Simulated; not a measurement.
# 4 H2O + 1 H2CO in a periodic box: molecular dynamics, part 2 of 2

The plan is to see how the packed molecules move, order and perhaps react. The start is relaxed first. Runs: 300 steps of 0.5 fs under a Langevin thermostat at 500 K; 400 steps of 0.5 fs at constant energy, with velocities drawn for 500 K. The molecules were packed at random to 0.937 g/cm³.

DFT PBE, plane waves, PAW, scalar-relativistic, no spin polarisation.

**7. Positions and forces**

Positions (Å) and forces (eV/Å):

```xyz
16
Lattice="5.657 0.000 0.000 0.000 5.657 0.000 0.000 0.000 5.657" Properties=species:S:1:pos:R:3:forces:R:3 pbc="T T T" time_fs=25.0 T=306 dE=0.7026
O     5.868    5.500    4.461    0.544    0.793   -0.075
H     5.550    4.864    3.830    0.126   -0.776   -1.630
H     5.184    5.312    5.093   -0.786    0.181    1.569
O     5.114    1.880    2.692    0.415   -0.414    0.054
H     5.354    1.281    3.456    0.021    0.061   -0.166
H     4.441    2.484    3.019   -0.315    0.328    0.250
O     1.376    3.286    1.421   -1.970   -1.355    1.832
H     0.682    3.881    1.087    0.101    0.619   -0.129
H     0.641    2.691    2.019    1.905    0.791   -1.250
O     4.606    4.862    1.734   -0.692   -3.576   -0.328
H     4.495    5.758    1.610   -0.134    3.742   -0.034
H     3.776    4.510    1.313    0.708   -0.189    0.303
O     3.342    3.536    5.150    1.695    0.893    0.122
C     2.335    2.882    5.211   -2.065   -2.380   -0.368
H     1.373    3.227    4.794   -0.282    0.445   -0.206
H     2.252    1.745    5.405    0.730    0.839    0.056
16
Lattice="5.657 0.000 0.000 0.000 5.657 0.000 0.000 0.000 5.657" Properties=species:S:1:pos:R:3:forces:R:3 pbc="T T T" time_fs=50.0 T=433 dE=0.7298
O     5.847    5.656    4.419   -1.049   -1.463   -0.414
H     5.269    4.893    4.057    1.091    1.281    0.577
H     5.487    5.745    5.321    0.139    0.030    0.179
O     5.149    1.790    2.655   -1.241    0.063    0.408
H     5.499    1.232    3.407   -0.063    0.088    0.207
H     4.372    2.278    3.023    0.713   -0.339   -0.271
O     1.315    3.302    1.626    3.330    4.685   -1.773
H     0.887    4.248    1.487    0.824   -2.461    0.357
H     0.584    2.801    1.828   -3.329   -2.412    1.067
O     4.839    4.880    1.670   -0.114    1.680    0.873
H     4.651    5.778    2.113    0.364   -0.861   -0.842
H     4.059    4.707    1.141   -0.621   -0.476   -0.528
O     3.422    3.523    5.094   -0.081    0.241    0.341
C     2.379    2.894    4.984    0.438   -1.047   -1.426
H     1.505    3.269    4.430   -0.604    0.757    0.440
H     2.366    1.760    4.966    0.204    0.234    0.807
16
Lattice="5.657 0.000 0.000 0.000 5.657 0.000 0.000 0.000 5.657" Properties=species:S:1:pos:R:3:forces:R:3 pbc="T T T" time_fs=75.0 T=444 dE=0.7648
O     5.803    5.760    4.462   -0.077   -1.468    0.508
H     5.298    4.879    4.340    1.086    1.626    0.584
H     6.402    5.759    5.256   -0.992   -0.367   -0.882
O     5.059    1.661    2.616   -0.267    0.969    0.558
H     5.300    1.100    3.452   -0.545    0.993   -0.745
H     4.402    2.390    2.797    0.886   -1.150    0.178
O     1.460    3.265    1.638    1.063   -2.161    0.713
H     0.923    4.043    1.512   -1.136    0.865    0.356
H     0.904    2.583    2.151    0.077    1.068   -0.896
O     4.929    4.994    1.646    0.182   -1.863   -0.621
H     4.873    5.950    1.490   -0.459    0.261   -0.111
H     4.544    4.432    0.924   -0.045    1.073    0.501
O     3.464    3.501    5.030   -1.647   -0.199   -0.192
C     2.354    2.949    4.905    2.682   -0.392   -0.171
H     1.388    3.412    4.878   -0.904    1.011   -0.011
H     2.318    1.863    4.680    0.095   -0.265    0.229
16
Lattice="5.657 0.000 0.000 0.000 5.657 0.000 0.000 0.000 5.657" Properties=species:S:1:pos:R:3:forces:R:3 pbc="T T T" time_fs=100.0 T=507 dE=0.8003
O     5.884    5.751    4.591    1.353    2.428   -0.770
H     5.553    4.899    4.777   -0.902   -1.646    0.776
H     6.546    5.975    5.277   -0.620   -0.374   -0.252
O     4.855    1.793    2.585    0.454   -1.717    0.025
H     5.080    1.391    3.448    0.199   -0.474    0.133
H     4.742    2.687    2.823   -0.601    2.142    0.117
O     1.703    3.098    1.707    1.610   -0.411   -0.008
H     1.161    3.868    1.732   -1.073    1.648    0.071
H     1.032    2.428    1.655   -0.953   -1.187    0.265
O     4.960    4.947    1.452   -1.604   -0.871   -0.518
H     4.830    5.835    1.843   -0.173    0.022   -0.243
H     4.067    4.701    1.023    1.825    0.423    0.716
O     3.433    3.483    5.032    1.111    1.159   -0.361
C     2.326    3.062    4.809    0.764   -1.242    0.767
H     1.431    3.632    4.861   -1.209    1.083   -0.253
H     2.197    1.992    4.690   -0.179   -0.983   -0.465
16
Lattice="5.657 0.000 0.000 0.000 5.657 0.000 0.000 0.000 5.657" Properties=species:S:1:pos:R:3:forces:R:3 pbc="T T T" time_fs=125.0 T=510 dE=0.8468
O     6.080    5.916    4.640    0.462    0.771   -0.576
H     5.335    5.756    5.227   -0.303   -0.606    0.521
H     6.565    6.622    5.100    0.067   -0.130    0.112
O     4.781    1.754    2.629   -0.129    0.400    0.892
H     4.944    1.750    3.604    0.154   -0.552   -0.654
H     4.080    2.431    2.574    0.056   -0.064   -0.474
O     1.829    2.994    1.769   -1.688    1.847    1.217
H     1.533    3.975    1.687    0.537   -1.889   -0.133
H     1.068    2.715    2.383    0.806   -0.093   -1.230
O     5.078    4.669    1.275    0.309    1.021    0.454
H     4.986    5.603    1.614   -0.415   -0.908    0.018
H     4.246    4.382    0.857   -0.006    0.215   -0.035
O     3.462    3.551    4.976   -0.092    0.403   -0.603
C     2.360    3.153    4.642    0.002   -1.970    1.101
H     1.421    3.728    4.854    0.160    0.027   -0.560
H     2.262    2.010    4.358    0.081    1.527   -0.052
16
Lattice="5.657 0.000 0.000 0.000 5.657 0.000 0.000 0.000 5.657" Properties=species:S:1:pos:R:3:forces:R:3 pbc="T T T" time_fs=150.0 T=617 dE=0.8781
O     6.082    6.156    4.702    0.648    0.016    0.662
H     6.074    5.383    5.319   -0.364    0.643   -0.090
H     6.563    6.840    5.229   -0.517   -0.519   -0.357
O     4.859    1.744    2.629   -2.015   -0.041   -0.992
H     4.753    1.230    3.436    0.691   -0.287    0.803
H     3.909    1.766    2.303    1.365    0.342    0.086
O     1.697    2.892    1.877    0.396    1.403   -1.241
H     1.610    3.758    1.360    0.017   -1.434    1.109
H     0.762    2.624    1.956   -0.371   -0.125    0.269
O     5.193    4.527    1.227    1.312    0.472    1.157
H     4.782    4.841    2.050    0.372    0.182    0.034
H     4.461    4.274    0.704   -1.582   -0.665   -1.451
O     3.416    3.685    4.830    0.271    0.633    0.336
C     2.408    3.099    4.538   -1.586   -1.147   -1.262
H     1.298    3.591    4.658    1.717   -0.998   -0.234
H     2.474    2.035    3.998   -0.354    1.524    1.169
```

Reading of run 1. Against a set 500 K the second half averages 528 K with a spread of 72 K (in equilibrium 16 atoms would scatter by about 102 K, over a far longer run). Over the second half H atoms stand 1.0 Å (root mean square) from where they began, and the farthest move is 2.4 Å.

**8. Run 2**

400 steps of 0.5 fs at constant energy, with velocities drawn for 500 K, starting from the last frame of an earlier run, with new velocities.

Input file input.yaml:

```yaml
accuracy: low
crystal:
  lattice:
    - [5.656653, 0.0, 0.0]
    - [0.0, 5.656653, 0.0]
    - [0.0, 0.0, 5.656653]
  atoms:
    - { symbol: O, position: [1.07519436, 1.08831413, 0.83126127] }
    - { symbol: H, position: [1.07374108, 0.95170174, 0.94035176] }
    - { symbol: H, position: [1.16016356, 1.20926316, 0.92437766] }
    - { symbol: O, position: [0.85893063, 0.30839107, 0.46480376] }
    - { symbol: H, position: [0.84025247, 0.21749143, 0.60743439] }
    - { symbol: H, position: [0.69112098, 0.31222661, 0.40712871] }
    - { symbol: O, position: [0.30006867, 0.5112873, 0.33180667] }
    - { symbol: H, position: [0.28462366, 0.66438959, 0.24038084] }
    - { symbol: H, position: [0.13474797, 0.46390013, 0.34575072] }
    - { symbol: O, position: [0.91804527, 0.80021106, 0.21699016] }
    - { symbol: H, position: [0.84533733, 0.85574797, 0.3624358] }
    - { symbol: H, position: [0.78856815, 0.75549831, 0.12452448] }
    - { symbol: O, position: [0.60391484, 0.65148427, 0.85381058] }
    - { symbol: C, position: [0.4257244, 0.54781719, 0.8023315] }
    - { symbol: H, position: [0.22943668, 0.6348202, 0.82347572] }
    - { symbol: H, position: [0.43740363, 0.35978405, 0.70683433] }
basis:
  ecutwfc: 420.0
kpoints:
  mp_grid: { grid: [1, 1, 1] }
hamiltonian:
  xc: pbe
scf:
  occupations: { method: fermi_dirac, width: 0.02 }
  lower_state_search: "off"
md:
  timestep: 0.5
  n_steps: 400
  ensemble: nve
  temperature: 500.0
  initial_velocities: maxwell_boltzmann
  seed: 567367
```

On the command line:

```
$ dft run input.yaml --threads 1 --pin off --max-ram 3072MiB --backend cpu --events-out ev --progress --plain --runs-dir out
```

What it wrote (excerpt; [...] marks lines left out):

```text
Warning: md: disabling space-group detection — thermal motion breaks the input geometry's symmetry, so no spatial operation reduces the k-mesh or symmetrises the density; time reversal is kept, so that k and −k are solved as one point where they differ and the mesh holds both, and exact [...]
Warning: RAYON_NUM_THREADS=1 ignored (pool sized by the plan → 1); use --threads N
[...]
Pseudopotentials: kind: paw
Pseudopotential: O, paw, valence charge 6, recommended cutoff 420 eV (normal), O.paw
Pseudopotential: H, paw, valence charge 1, recommended cutoff 420 eV (normal), H.paw
[...]
md step     8: t =     4.00 fs  T =   561.2 K  F+E_penalty+E_count = -3246.68322555 eV  E_kin = 1.088025 eV  conserved = -3245.59520081 eV  (4 SCF iters)
[...]
md step    12: t =     6.00 fs  T =   556.7 K  F+E_penalty+E_count = -3246.67486861 eV  E_kin = 1.079335 eV  conserved = -3245.59553388 eV  (4 SCF iters)
[...]
md step    15: t =     7.50 fs  T =   505.0 K  F+E_penalty+E_count = -3246.57128719 eV  E_kin = 0.979118 eV  conserved = -3245.59216947 eV  (4 SCF iters)
md step    16: t =     8.00 fs  T =   518.5 K  F+E_penalty+E_count = -3246.59778318 eV  E_kin = 1.005288 eV  conserved = -3245.59249567 eV  (5 SCF iters)
```

**9. The log goes on: dynamics from the last frame of the run before**

The log, continued (excerpt; [...] marks lines left out):

```text
md step    17: t =     8.50 fs  T =   549.9 K  F+E_penalty+E_count = -3246.66048219 eV  E_kin = 1.066264 eV  conserved = -3245.59421798 eV  (5 SCF iters)
[...]
md step    31: t =    15.50 fs  T =   674.1 K  F+E_penalty+E_count = -3246.90573211 eV  E_kin = 1.307070 eV  conserved = -3245.59866229 eV  (4 SCF iters)
[...]
  atom   4  O     -1.27681633    -0.19241108    -2.52157585
  atom   5  H      1.51399946     0.97074772     1.55080890
  atom   6  H      0.06478153    -0.89357217     1.27988990
  atom   7  O      0.09155984     1.10740682    -1.79476958
  atom   8  H     -0.12496070     0.46963867    -0.09067774
[...]
--- MD trajectory: 400 steps, t = 0.0 → 200.0 fs ---
  final state: T = 424.1 K   F+E_penalty+E_count = -3246.41727057 eV   E_kin = 0.822211 eV
  conserved energy: peak-to-peak 1.083e-2 eV (6.766e-4 eV/atom) over 200.0 fs
```

Run time: 3.8 min. Hardware: 1 thread of Arm Neoverse V2, shared host; peak memory 0.3 GiB.

**10. Frames and traces**

The trajectory, every 16 steps (energies from step 0); msd is the mean square displacement from the start, the centre of mass held:

```tsv
time (fs)	T (K)	potential energy change (meV/atom)	total energy change (meV/atom)	msd O (Å²)	msd H (Å²)	msd C (Å²)
0.0	500	0.0	0.00	0.000	0.000	0.000
8.0	518	-2.1	0.17	0.006	0.039	0.003
16.0	670	-20.8	-0.24	0.022	0.127	0.007
24.0	387	13.8	0.12	0.043	0.244	0.021
32.0	434	8.2	0.25	0.068	0.329	0.021
40.0	524	-2.8	0.10	0.086	0.398	0.039
48.0	621	-14.9	-0.17	0.104	0.407	0.076
56.0	536	-4.2	0.08	0.125	0.460	0.115
64.0	570	-8.5	0.03	0.149	0.567	0.143
72.0	579	-9.5	0.02	0.176	0.614	0.174
80.0	539	-4.6	0.18	0.213	0.572	0.267
88.0	606	-12.8	-0.02	0.251	0.575	0.311
96.0	533	-3.9	0.08	0.296	0.661	0.280
104.0	553	-6.5	-0.01	0.349	0.670	0.297
112.0	433	8.3	0.09	0.407	0.672	0.339
120.0	473	3.3	0.12	0.474	0.631	0.322
128.0	544	-5.4	-0.04	0.539	0.613	0.253
136.0	497	0.7	0.30	0.602	0.500	0.260
144.0	567	-8.2	-0.14	0.684	0.393	0.261
152.0	581	-9.8	0.00	0.758	0.472	0.237
160.0	368	16.2	0.20	0.834	0.526	0.300
168.0	549	-5.9	-0.04	0.920	0.570	0.312
176.0	522	-2.6	0.06	0.984	0.695	0.349
184.0	482	2.2	0.02	1.049	0.735	0.448
192.0	436	7.7	-0.08	1.108	0.822	0.512
200.0	424	9.2	0.01	1.155	0.967	0.539
```

time (fs), T (K) and a bar:
```
      0.0        500 ###########
      8.5        550 #################
     17.5        534 ###############
     26.0        403 
     35.0        532 ###############
     43.5        625 #########################
     52.0        552 #################
     61.0        542 ################
     69.5        492 ##########
     78.5        614 ########################
     87.0        583 ####################
     95.5        530 ##############
    104.5        539 ###############
    113.0        477 ########
    121.5        413 #
    130.5        510 ############
    139.0        669 ##############################
    148.0        543 ################
    156.5        521 #############
    165.0        492 ##########
    174.0        556 #################
    182.5        476 ########
    191.5        409 #
    200.0        424 ##
```

Pair distribution over the second half of the run:

```tsv
r (Å)	g H–H	g O–H	g O–O
0.68	0.00	0.00	0.00
0.84	0.00	2.09	0.00
1.00	0.00	12.56	0.00
1.16	0.00	0.29	0.00
1.32	0.11	0.00	0.00
1.48	1.99	0.17	0.00
1.64	1.29	0.37	0.00
1.80	0.29	0.69	0.00
1.96	0.44	0.78	0.00
2.12	0.60	0.69	0.00
2.28	1.25	0.26	0.00
2.44	1.35	0.49	0.25
2.60	0.83	0.54	0.97
2.76	0.90	0.82	2.42
```

First peaks of g(r) (not always the tallest), and, where a minimum follows, the mean number of second-named atoms round a first-named one up to the next minimum:

```tsv
pair	peak (Å)	height	minimum (Å)	neighbours
H–H	1.56	2.3	1.80	0.9
O–H	1.00	12.6	1.24	1.6
```

**11. Snapshots as a file**

Extended XYZ, with forces in eV/Å:

```xyz
16
Lattice="5.657 0.000 0.000 0.000 5.657 0.000 0.000 0.000 5.657" Properties=species:S:1:pos:R:3:forces:R:3 pbc="T T T" time_fs=33.5 T=551 dE=-0.0996
O     6.112    5.943    4.840   -0.331    0.679   -0.776
H     5.487    5.714    5.577    0.303   -0.581   -0.090
H     6.461    6.797    5.111    0.201    0.314    0.117
O     4.511    1.683    2.428    2.527   -1.445    1.032
H     4.885    1.332    3.314   -1.161    0.630   -1.333
H     3.597    1.922    2.476   -0.961    0.360    0.535
O     1.935    2.810    1.878    0.113   -1.262    0.138
H     1.132    3.329    1.791   -0.794    1.135   -0.167
H     1.523    1.939    2.074    0.227    0.144   -0.129
O     5.186    4.619    1.129   -0.175   -1.157    0.028
H     4.751    5.184    1.791   -0.401   -0.146    0.116
H     4.562    3.910    0.778    0.506    1.256    0.543
O     3.477    3.875    4.891   -0.761   -0.892   -0.902
C     2.478    3.223    4.586   -0.825    2.683    1.096
H     1.483    3.776    4.380    0.948   -0.480   -0.015
H     2.378    2.157    4.724    0.585   -1.240   -0.194
16
Lattice="5.657 0.000 0.000 0.000 5.657 0.000 0.000 0.000 5.657" Properties=species:S:1:pos:R:3:forces:R:3 pbc="T T T" time_fs=66.5 T=603 dE=-0.2031
O     6.127    6.076    4.671    0.099    0.029   -1.025
H     5.860    5.260    5.128    0.044    0.263    0.162
H     6.001    6.797    5.290   -0.104    0.206    0.529
O     4.319    1.374    2.391   -0.017    0.137   -0.631
H     4.843    1.125    3.154    0.504   -0.574    0.983
H     4.484    2.329    2.333   -0.276    0.240   -0.181
O     1.915    2.734    1.831   -0.092   -0.931   -0.116
H     1.061    3.238    1.797    0.276   -0.760   -0.087
H     1.819    1.724    1.789   -0.279    2.030    0.265
O     5.211    4.556    1.344    0.740    0.041    0.296
H     5.087    5.514    1.524   -0.207   -0.080    0.411
H     4.703    4.430    0.538   -0.821   -0.464   -0.512
O     3.452    4.127    4.782    0.744    0.197   -0.375
C     2.572    3.287    4.824    1.846    0.449    0.856
H     1.617    3.635    5.083   -2.502    0.335   -0.133
H     2.798    2.233    4.890    0.045   -1.118   -0.442
16
Lattice="5.657 0.000 0.000 0.000 5.657 0.000 0.000 0.000 5.657" Properties=species:S:1:pos:R:3:forces:R:3 pbc="T T T" time_fs=100.0 T=465 dE=0.0696
O     6.073    6.448    4.362    0.295   -0.970    2.349
H     5.997    5.511    4.737   -0.062    1.005   -0.819
H     6.148    6.914    5.243   -0.073   -0.041   -0.964
O     4.309    0.986    2.493    1.198    2.077    1.667
H     4.920    1.056    3.408   -1.446   -0.196   -2.197
H     4.351    1.932    2.123    0.008   -1.827    0.632
O     1.846    2.804    1.723   -0.114    0.940   -0.875
H     1.062    3.350    1.934   -0.408    0.396   -0.552
H     1.908    2.271    2.494    0.507   -1.489    1.330
O     5.251    4.332    1.469    0.395    0.984    0.882
H     5.091    5.178    2.013    0.122   -0.551   -0.880
H     4.337    4.078    1.315   -0.472   -0.210   -0.339
O     3.414    4.298    4.779   -0.128    0.053   -0.577
C     2.722    3.319    4.904    0.217   -1.566    2.386
H     1.590    3.288    5.013    0.206    0.534   -0.761
H     3.146    2.313    5.353   -0.244    0.861   -1.281
16
Lattice="5.657 0.000 0.000 0.000 5.657 0.000 0.000 0.000 5.657" Properties=species:S:1:pos:R:3:forces:R:3 pbc="T T T" time_fs=133.5 T=538 dE=-0.0734
O     6.111    6.811    4.367   -0.091    1.472   -0.365
H     6.081    5.873    4.428    0.010   -1.695    0.328
H     6.751    7.098    5.030    0.145    0.061    0.277
O     4.144    0.730    2.577    0.288    0.264    0.416
H     4.819    1.191    3.153   -0.686   -0.046   -0.662
H     3.917    1.309    1.824    0.317   -0.093    0.369
O     1.861    2.872    1.648    0.927    0.009   -0.540
H     1.013    3.392    1.554   -0.195   -0.214    0.534
H     1.718    2.123    2.236   -0.391   -0.215    0.284
O     5.282    4.113    1.568   -1.151   -0.457   -0.655
H     4.907    4.809    2.199   -0.286   -0.571   -1.271
H     4.571    3.712    0.953    1.171    1.506    1.477
O     3.459    4.347    4.922   -0.083    0.046   -0.439
C     2.762    3.367    4.776   -0.439   -1.143    1.518
H     1.569    3.420    4.917    1.744   -0.099   -0.782
H     3.309    2.302    4.806   -1.281    1.174   -0.489
16
Lattice="5.657 0.000 0.000 0.000 5.657 0.000 0.000 0.000 5.657" Properties=species:S:1:pos:R:3:forces:R:3 pbc="T T T" time_fs=166.5 T=543 dE=-0.0835
O     6.279    7.097    4.474   -0.396   -0.247    0.351
H     5.988    6.201    4.754    0.234    0.519   -0.075
H     6.409    7.597    5.314   -0.055   -0.411   -0.350
O     3.855    0.561    2.559    1.701    0.317    2.364
H     4.383    1.247    3.085   -0.642   -1.277   -0.407
H     3.607    1.109    1.846   -0.842    1.129   -1.966
O     2.032    2.712    1.566   -2.152   -1.095    1.224
H     1.253    3.358    1.653    0.685   -0.298   -0.140
H     1.592    1.954    2.104    1.085    1.274   -0.910
O     5.187    3.976    1.598    1.133   -1.191    1.067
H     4.858    4.767    2.020   -0.719    1.008    1.094
H     5.216    4.285    0.714   -0.295    0.054   -2.055
O     3.581    4.288    5.065   -0.366   -0.275   -0.832
C     2.728    3.547    4.602    0.781    0.853    0.993
H     1.716    3.877    4.367   -0.917    0.769   -0.178
H     2.810    2.483    4.452    0.766   -1.130   -0.180
16
Lattice="5.657 0.000 0.000 0.000 5.657 0.000 0.000 0.000 5.657" Properties=species:S:1:pos:R:3:forces:R:3 pbc="T T T" time_fs=200.0 T=424 dE=0.1474
O     6.247    7.299    4.569    0.664   -1.643    0.621
H     6.677    6.460    4.926   -0.655    0.919   -0.847
H     6.317    7.808    5.392   -0.215    0.481    0.029
O     3.647    0.494    2.550   -1.277   -0.192   -2.522
H     4.265    0.703    3.216    1.514    0.971    1.551
H     3.708    1.152    1.792    0.065   -0.894    1.280
O     2.004    2.460    1.558    0.092    1.107   -1.795
H     1.234    3.071    1.563   -0.125    0.470   -0.091
H     1.879    2.054    2.388   -0.139   -1.368    2.022
O     5.274    3.938    1.562   -1.677    0.761    1.442
H     4.868    4.752    2.069    0.795   -1.504   -1.221
H     4.471    3.339    1.585    0.998    0.767   -0.257
O     3.709    4.335    4.995    1.079    0.386    0.366
C     2.779    3.733    4.541   -0.644    1.756   -0.516
H     1.870    4.334    4.282   -0.515   -0.493    0.068
H     2.809    2.704    4.256    0.041   -1.524   -0.131
```

On run 2: The temperature starts at 500 K and averages 496 K in the second half, where it ranges from 314 to 700 K. The total energy strays from its start by at most 0.42 meV/atom, 0.7 % of the mean kinetic energy, which is good for a step of 0.5 fs. Over the second half O atoms stand 0.9 Å (root mean square) from where they began, and the farthest move is 1.7 Å.

**12. What came out**

What follows sums up all 2 parts.

| quantity | value |
| --- | --- |
| relaxation of the start | 11 moves, 1.731 eV lower |
| run 1: length | 300 steps of 0.5 fs |
| run 1: temperature, first and last step | 469 and 617 K |
| run 1: temperature, second half | mean 528 K, from 380 to 667 K |
| run 1: potential energy, second half | +50 meV/atom from this run's first step |
| run 1: mean square displacement, second half | H 1.1, O 0.205, C 0.169 Å² |
| run 2: length | 400 steps of 0.5 fs |
| run 2: temperature, first and last step | 500 and 424 K |
| run 2: temperature, second half | mean 496 K, from 314 to 700 K |
| run 2: potential energy, second half | +0 meV/atom from this run's first step |
| run 2: largest change of the total energy | 0.42 meV/atom |
| run 2: mean square displacement, second half | O 0.742, H 0.622, C 0.333 Å² |

**Reading.** Mean temperatures of the second halves: 528 K, 496 K. In the last run: over the second half O atoms stand 0.9 Å (root mean square) from where they began, and the farthest move is 1.7 Å. A run of 200 fs with 16 atoms shows the motion but fixes no equilibrium value. The nuclei move classically, without zero-point motion, which matters most for hydrogen. Accuracy level and mesh were kept low to afford the steps.
